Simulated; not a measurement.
# EuZn2Sb2: the cost of one run

Program: an electronic-structure code. Level of theory: DFT PBE+U (U_eff = 6 eV on Eu 4f), scalar-relativistic, plane waves, PAW. These are calculated values, not measurements.

### Step 1. The system as given

The structure is trigonal, space group P-3m1 (No. 164). Conventional cell: a = 4.511 Å, b = 4.511 Å, c = 7.523 Å, α = 90.00°, β = 90.00°, γ = 120.00°. Eu (site symmetry -3m) is surrounded by 6 Sb at 3.29 Å and 6 Zn at 3.77 Å. Zn (site symmetry 3m) is surrounded by 4 Sb at 2.70 to 2.79 Å. Sb (site symmetry 3m) has 4 Zn at 2.70 to 2.79 Å as nearest neighbours.

As a file:

```
Eu Zn Sb
1.0
     4.51087    0.00000    0.00000
    -2.25543    3.90652    0.00000
     0.00000    0.00000    7.52255
Eu Zn Sb
1 2 2
Direct
  0.00000 0.00000 0.00000
  0.66667 0.33333 0.36150
  0.33333 0.66667 0.63850
  0.66667 0.33333 0.73257
  0.33333 0.66667 0.26743
```

The moments start at Eu 7.00 μB.

### Step 2. First run, at the start cell

File input.yaml:

```yaml
crystal:
  lattice:
    - [4.5108652591, 0.0, 0.0]
    - [-2.2554326296, 3.9065239075, 0.0]
    - [0.0, 0.0, 7.52254615]
  atoms:
    - { symbol: Eu, position: [0.0, 0.0, 0.0], spin: 7.0 }
    - { symbol: Zn, position: [0.66666667, 0.33333333, 0.36150299] }
    - { symbol: Zn, position: [0.33333333, 0.66666667, 0.63849701] }
    - { symbol: Sb, position: [0.66666667, 0.33333333, 0.73257433] }
    - { symbol: Sb, position: [0.33333333, 0.66666667, 0.26742567] }
basis:
  ecutwfc: 420
  ecutrho_ratio: 4
kpoints:
  mp_grid: { grid: [4, 4, 2] }
hamiltonian:
  xc: pbe
  hubbard: { sites: [{ species: Eu, l: f, u_eff: 6.0 }] }
scf:
  occupations: { method: gaussian, width: 0.05 }
output:
  forces: true
  stress: true
  eigenvalues: true
  populations: true
  hubbard: { sites: [{ species: Eu, l: f }] }
magnetization:
  spin_polarized: true
```

On the command line:

```
$ dft run input.yaml --threads 8 --pin off --max-ram 22528MiB --backend cpu --events-out ev --progress --plain --runs-dir out
```

What time and memory should one allow on 8 threads of Arm Neoverse V2, shared host?

About 3.6 s, with a peak of 0.66 GiB.
